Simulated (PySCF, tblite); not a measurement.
# C₃H₇BN radical: geometry, infrared bands and EPR parameters

Wanted: the infrared bands and EPR parameters of C₃H₇BN radical (`BN([CH2])C=C`), by calculation.

The runs use tblite 0.8.0 and PySCF 2.14.0, with density-fitted response routines of our own; the level of theory stands in each step. All values are computed, except where a source is named. Atoms are numbered from 0 throughout.

**1. Starting geometry**

12 atoms, charge 0, multiplicity 2; geometry from: force field or distance geometry start.

Bonds of the start (Å): B0–N1 1.51, N1–C2 1.43, N1–C3 1.42, C3–C4 1.32, B0–H5 1.21, B0–H6 1.18, C2–H7 1.10, C2–H8 1.10, C3–H9 1.10, C4–H10 1.09, C4–H11 1.09.

**2. Relaxing the molecule with GFN2-xTB**

The job: settings as JSON, then the geometry in Å.

```
{"job": {"kind": "relax", "xc": "GFN2-xTB", "basis": "xTB"}, "charge": 0, "multiplicity": 2}
B     -1.293800     1.315200     0.096900
N     -0.576400    -0.009900     0.057400
C     -1.225000    -1.133900    -0.555000
C      0.716200    -0.066300     0.648100
C      1.827800    -0.303500    -0.017700
H     -1.892200     1.552600     1.117900
H     -0.783900     2.249200    -0.420100
H     -0.613200    -2.052300    -0.568500
H     -1.575100    -0.831500    -1.556300
H      0.801400     0.073900     1.732900
H      2.764700    -0.327800     0.531000
H      1.850800    -0.466500    -1.092600
```

Command:

```
> OMP_NUM_THREADS=1 python probes_run.py task.json out
```

One launch serves the whole session: the jobs run in the order shown.

Standard output:

```text
step      E/eV     max force
  0    -381.45479    2.709
  1    -381.64037    1.566
  2    -381.81058    1.905
  3    -381.89669    0.812
  4    -381.95940    0.651
  5    -382.00788    0.529
  6    -382.04380    0.587
  7    -382.08271    0.588
  8    -382.12495    0.616
  9    -382.18576    0.815
 10    -382.26301    1.011
 11    -382.36034    1.061
 12    -382.46996    0.864
 13    -382.55159    0.781
 14    -382.63213    0.805
 15    -382.71943    2.057
 16    -382.79374    1.206
 17    -382.85825    2.253
 18    -382.94291    0.627
 19    -382.96631    0.550
 20    -382.98439    0.448
 21    -383.01364    0.342
 22    -383.03252    0.303
 23    -383.04973    0.307
 24    -383.06316    0.287
 25    -383.07624    0.276
 26    -383.08853    0.264
 27    -383.09790    0.253
 28    -383.10444    0.306
 29    -383.11078    0.241
 30    -383.11881    0.198
 31    -383.12408    0.195
 32    -383.13094    0.213
 33    -383.13535    0.188
 34    -383.13829    0.102
 35    -383.13987    0.091
 36    -383.14097    0.092
 37    -383.14216    0.096
 38    -383.14340    0.079
 39    -383.14460    0.073
 40    -383.14592    0.085
 41    -383.14748    0.109
 42    -383.14913    0.103
 43    -383.15061    0.099
 44    -383.15200    0.100
 45    -383.15378    0.116
 46    -383.15624    0.136
 47    -383.15882    0.104
 48    -383.16080    0.096
 49    -383.16231    0.087
 50    -383.16384    0.110
 51    -383.16577    0.127
 52    -383.16783    0.127
 53    -383.16905    0.096
 54    -383.17020    0.075
 55    -383.17084    0.060
 56    -383.17150    0.058
 57    -383.17218    0.064
 58    -383.17320    0.091
 59    -383.17419    0.080
 60    -383.17519    0.072
 61    -383.17596    0.060
 62    -383.17657    0.056
 63    -383.17714    0.062
 64    -383.17769    0.062
 65    -383.17818    0.069
 66    -383.17860    0.061
 67    -383.17891    0.044
 68    -383.17913    0.032
 69    -383.17929    0.032
 70    -383.17944    0.030
 71    -383.17967    0.038
 72    -383.18004    0.063
 73    -383.18053    0.071
 74    -383.18094    0.065
 75    -383.18117    0.030
 76    -383.18129    0.029
 77    -383.18135    0.027
 78    -383.18142    0.022
 79    -383.18148    0.016
 80    -383.18152    0.009
```

Hardware: 1 thread of Arm Neoverse V2, shared host.

The steps of the relaxation: (not every step is listed)

| step | energy from step 0 (eV) | largest force (eV/Å) |
| --- | --- | --- |
| 0 | 0.0000 | 2.7087 |
| 1 | -0.1856 | 1.5656 |
| 2 | -0.3558 | 1.9046 |
| 3 | -0.4419 | 0.8121 |
| 4 | -0.5046 | 0.6508 |
| 5 | -0.5531 | 0.5286 |
| 6 | -0.5890 | 0.5867 |
| 7 | -0.6279 | 0.5878 |
| 8 | -0.6702 | 0.6157 |
| 14 | -1.1773 | 0.8053 |
| 20 | -1.5296 | 0.4477 |
| 26 | -1.6337 | 0.2636 |
| 32 | -1.6762 | 0.2129 |
| 38 | -1.6886 | 0.0785 |
| 44 | -1.6972 | 0.1004 |
| 50 | -1.7090 | 0.1100 |
| 56 | -1.7167 | 0.0578 |
| 62 | -1.7218 | 0.0555 |
| 68 | -1.7243 | 0.0323 |
| 74 | -1.7262 | 0.0654 |
| 75 | -1.7264 | 0.0298 |
| 76 | -1.7265 | 0.0292 |
| 77 | -1.7266 | 0.0266 |
| 78 | -1.7266 | 0.0217 |
| 79 | -1.7267 | 0.0164 |
| 80 | -1.7267 | 0.0086 |

Close pairs (by a distance rule), those that changed most:

| bond | before (Å) | after (Å) | change (Å) |
| --- | --- | --- | --- |
| B0–N1 | 1.507 | 1.422 | -0.085 |
| N1–C2 | 1.435 | 1.353 | -0.082 |
| B0–H5 | 1.207 | 1.169 | -0.038 |
| C2–H8 | 1.103 | 1.070 | -0.033 |
| C2–H7 | 1.104 | 1.071 | -0.033 |
| N1–C3 | 1.422 | 1.399 | -0.023 |
| C3–H9 | 1.097 | 1.080 | -0.017 |
| B0–H6 | 1.183 | 1.169 | -0.014 |

The final coordinates are the input of the step that follows.

**3. Harmonic vibrations with GFN2-xTB**

The job: settings as JSON, then the geometry in Å.

```
{"job": {"kind": "ir", "xc": "GFN2-xTB", "basis": "xTB"}, "charge": 0, "multiplicity": 2}
B     -1.306991     1.277247     0.337110
N     -0.486285     0.157380     0.028447
C     -0.940942    -0.903639    -0.677142
C      0.850094     0.171406     0.441742
C      1.838700    -0.592020    -0.014477
H     -2.412229     1.285299    -0.044703
H     -0.856423     2.159796     0.957776
H     -0.335408    -1.776731    -0.810037
H     -1.949594    -0.886960    -1.034381
H      1.052713     0.915565     1.198073
H      2.831104    -0.482428     0.382567
H      1.716460    -1.325600    -0.791002
```

Standard output:

```text
mode    cm-1     km/mol
  1      77.5      1.14
  2     301.0      2.11
  3     356.1      1.07
  4     398.1      1.55
  5     410.5      1.22
  6     441.8      1.00
  7     496.3     43.51
  8     548.0      1.29
  9     673.3      0.76
 10     795.6    110.10
 11     842.9     16.75
 12     845.6      3.58
 13     910.4     19.44
 14     979.0     19.56
 15    1007.6      6.12
 16    1077.1      5.95
 17    1180.6     12.84
 18    1287.5     95.33
 19    1295.4     22.52
 20    1358.4     14.62
 21    1407.7     26.09
 22    1427.4      0.18
 23    1654.2    112.27
 24    2635.2    140.24
 25    2670.7    145.18
 26    3082.0     18.20
 27    3125.8      7.50
 28    3152.0     18.53
 29    3156.9     19.95
 30    3200.1     18.94
```

The strongest bands and the atoms that carry them (share of the mass-weighted mode):

| cm⁻¹ | km/mol | atoms |
| --- | --- | --- |
| 496 | 43.5 | H8 57 %, C2 23 %, H7 17 % |
| 796 | 110.1 | H5 37 %, H6 33 %, B0 27 % |
| 1288 | 95.3 | N1 31 %, B0 23 %, H9 21 %, H6 10 % |
| 1295 | 22.5 | H9 27 %, N1 23 %, C3 12 %, H11 11 % |
| 1408 | 26.1 | H10 35 %, H11 29 %, N1 16 % |
| 1654 | 112.3 | C3 50 %, C4 40 % |
| 2635 | 140.2 | H6 51 %, H5 45 % |
| 2671 | 145.2 | H5 47 %, H6 41 %, B0 12 % |

**4. g tensor and hyperfine couplings: B3LYP/pcH-1**

Settings changed since step 3:

```diff
@@ -1,2 +1,2 @@
-{"job": {"kind": "ir", "xc": "GFN2-xTB", "basis": "xTB"}, "charge": 0, "multiplicity": 2}
+{"job": {"kind": "epr", "basis": "pcH-1"}, "charge": 0, "multiplicity": 2}
 B     -1.306991     1.277247     0.337110
```

With the program's defaults for keys left out, this is: UKS B3LYP, pcH-1 on B C H N, non-relativistic, mean-field spin-orbit, GIAO.

Standard output:

```text
UKS, coarse grid
  cycle   1  E = -198.06541440  |g| = 2.44e-01
  cycle   2  E = -198.06140845  |g| = 2.71e-01
  cycle   3  E = -198.09581471  |g| = 7.90e-02
  cycle   4  E = -198.09891620  |g| = 2.63e-02
  cycle   5  E = -198.09931109  |g| = 6.76e-03
  cycle   6  E = -198.09934136  |g| = 3.80e-03
  cycle   7  E = -198.09935166  |g| = 1.13e-03
  cycle   8  E = -198.09935295  |g| = 6.56e-04
UKS, final grid
  cycle   1  E = -198.09934264  |g| = 9.50e-04
  cycle   2  E = -198.09934214  |g| = 1.47e-03
  cycle   3  E = -198.09934302  |g| = 7.53e-05
  cycle   4  E = -198.09934302  |g| = 2.35e-05
E = -198.09934302 Eh   <S^2> = 0.7560 (exact 0.7500)
g shifts (ppm)      1          2          3
  rmc          -131       -131       -131
  gc              1         34         25
  oz_so          14        324        592
  total        -117        227        485
hyperfine (MHz)  atom isotope    a_iso     a_fc   dipolar eigenvalues
    0   11B      12.02      12.02    -10.88     -8.12     19.01
    1   14N      -7.38      -7.38     -1.68     -0.95      2.63
    2   13C      74.53      74.53    -71.05    -69.09    140.14
    3   13C      -1.47      -1.47     -2.07      0.26      1.81
    4   13C       2.99       2.99     -4.74     -3.06      7.80
    5    1H     -11.68     -11.68     -3.27     -2.09      5.36
    6    1H     -14.23     -14.23     -6.22     -0.70      6.93
    7    1H     -57.50     -57.50    -34.03      0.74     33.30
    8    1H     -56.01     -56.01    -32.87     -0.38     33.25
    9    1H      -1.15      -1.15     -2.39     -1.69      4.08
   10    1H      -3.47      -3.47     -2.98     -0.83      3.81
   11    1H      -3.53      -3.53     -3.10     -0.34      3.44
```

Run time: 24 s. Hardware: 1 thread of Arm Neoverse V2, shared host; peak memory 0.75 GiB.

Principal g values 2.00220, 2.00255, 2.00280; g(iso) = 2.00252, against 2.00232 for a free electron.

Mean a(iso) over the nuclei that a row names, and the largest dipolar term of the row (other rows stand at the frozen geometry):

| nuclei | isotope | a(iso) (MHz) | a(iso) (G, at g = 2.0023) | largest dipolar term (MHz) |
| --- | --- | --- | --- | --- |
| C2 | 13C | 74.5 | 26.6 | 140.1 |
| H7, H8 | 1H | -56.8 | -20.3 | -34.0 |
| H5, H6 | 1H | -13.0 | -4.6 | 6.9 |
| B0 | 11B | 12.0 | 4.3 | 19.0 |
| N1 | 14N | -7.4 | -2.6 | 2.6 |
| H11 | 1H | -3.5 | -1.3 | 3.4 |
| H10 | 1H | -3.5 | -1.2 | 3.8 |
| C4 | 13C | 3.0 | 1.1 | 7.8 |
| C3 | 13C | -1.5 | -0.5 | -2.1 |
| H9 | 1H | -1.2 | -0.4 | 4.1 |

Mulliken spin populations:

| atom | value (e) |
| --- | --- |
| B0 | 0.20 |
| N1 | -0.03 |
| C2 | 0.89 |
| C3 | -0.01 |
| C4 | 0.06 |
| H5 | -0.01 |
| H6 | -0.02 |
| H7 | -0.04 |
| H8 | -0.04 |
| H9 | 0.00 |
| H10 | 0.00 |
| H11 | 0.00 |

In first order the couplings over 0.8 MHz of 1H, 11B, 14N give 828 distinct lines over 70.8 G, if the averaged nuclei exchange fast.

Orbitals, density, ELF and potential are computed afterwards from the orbital file.

ELF in a plane through or near 11 of the atoms.

Values, 10 rows by 14 columns:
```
0.00 0.00 0.00 0.00 0.00 0.00 0.00 0.00 0.00 0.00 0.00 0.00 0.00 0.00
0.00 0.00 0.00 0.00 0.00 0.00 0.00 0.00 0.11 0.38 0.05 0.00 0.00 0.00
0.00 0.00 0.00 0.00 0.00 0.20 0.93 0.05 0.92 1.00 0.89 0.03 0.00 0.00
0.00 0.00 0.66 0.97 0.25 0.32 0.99 0.39 0.90 1.00 0.54 0.07 0.00 0.00
0.00 0.00 0.93 1.00 0.82 0.78 0.58 0.59 0.64 0.87 0.95 0.97 0.30 0.00
0.00 0.00 0.05 0.31 0.67 0.56 0.25 0.60 0.67 0.26 1.00 1.00 0.46 0.00
0.00 0.00 0.01 0.60 0.99 0.42 0.51 0.27 0.52 0.49 0.03 0.21 0.01 0.00
0.00 0.00 0.00 0.03 0.05 0.06 0.99 0.81 0.93 1.00 0.40 0.00 0.00 0.00
0.00 0.00 0.00 0.00 0.00 0.03 0.54 0.09 0.16 0.62 0.02 0.00 0.00 0.00
0.00 0.00 0.00 0.00 0.00 0.00 0.00 0.00 0.00 0.00 0.00 0.00 0.00 0.00
```
The map spans 10.8 Å across and 9.0 Å up, centred on the molecule. Atoms in the plane (x, y in Å): B0 (1.7, 0.7), N1 (0.5, 0.0), C2 (0.5, -1.4), C3 (-0.7, 0.7), C4 (-1.9, 0.2), H5 (2.7, 0.2), H6 (1.6, 1.9), H7 (-0.4, -1.9), H8 (1.4, -1.9), H9 (-0.6, 1.7), H10 (-2.8, 0.8).

log10 of the density (e/Å³) in the same plane.

Ten even steps from ' ' (-4.0) to '@' (1.5):
```
                                                        
                                ........                
                    ..........::::::::::::..            
                ....::------::----====----::..          
          ......::----============++++++==--::..        
        ..::------====++**++++==++******++--::..        
      ::--==++++++++++**##**++++**####**++==--::..      
    ..::==++**********######**++**####****++==--::..    
    ..--==**##########%%@@########@@@@##****++==::..    
    ..::==++**##%%%%########%%%%##########**++==--....  
      ::--==++**######****####%%##**********++==::..    
      ..--==++**####**++++**######**++++++====--::..    
      ..::--==++****++++**####@@##**++====----::..      
        ..::--==++++==++**####%%####**++--::::..        
          ..::::----==++**##******##**++--::..          
            ....::::--==++++++++++++++==--..            
                ....::--============----::              
                    ..::::::::::::::::..                
                                                        
                                                        
```
The map spans 10.8 Å across and 9.0 Å up, centred on the molecule. Atoms in the plane (x, y in Å): B0 (1.7, 0.7), N1 (0.5, 0.0), C2 (0.5, -1.4), C3 (-0.7, 0.7), C4 (-1.9, 0.2), H5 (2.7, 0.2), H6 (1.6, 1.9), H7 (-0.4, -1.9), H8 (1.4, -1.9), H9 (-0.6, 1.7), H10 (-2.8, 0.8).

On the surface of density 0.002 e/bohr³ the electrostatic potential runs from -0.54 V near C4 to 1.06 V near H7.

The spin density lies nearest to C2 52 %; B0 12 %; H7, H8 about 9 % each; N1 7 %.

**5. Summary of results**

```
                                 quantity                  value
strongest single infrared mode (GFN2-xTB)  2671 cm⁻¹, 145 km/mol
             zero-point energy (GFN2-xTB)          58.3 kcal/mol
                           g(iso) (B3LYP)                2.00252
                                     ⟨S²⟩     0.756 (exact 0.75)
       largest a(iso) (averaged by class)    13C on C2, 74.5 MHz
    surface potential, least and greatest     -0.54 V and 1.06 V
```

**Reading.** The optimisation took 80 steps and gained 1.727 eV; among the close pairs (by a distance rule), B0–N1 changed most, from 1.507 to 1.422 Å. No mode is imaginary among the 30: a minimum at this level. The strongest single mode, at 2671 cm⁻¹, moves mainly H5 and H6. Unscaled tight-binding wavenumbers are off by several per cent, some by more. Its intensities can rank the bands wrongly. Most of the unpaired spin sits on C2 (0.89 e). The isotropic g lies 0.2 ppt above the free-electron value.
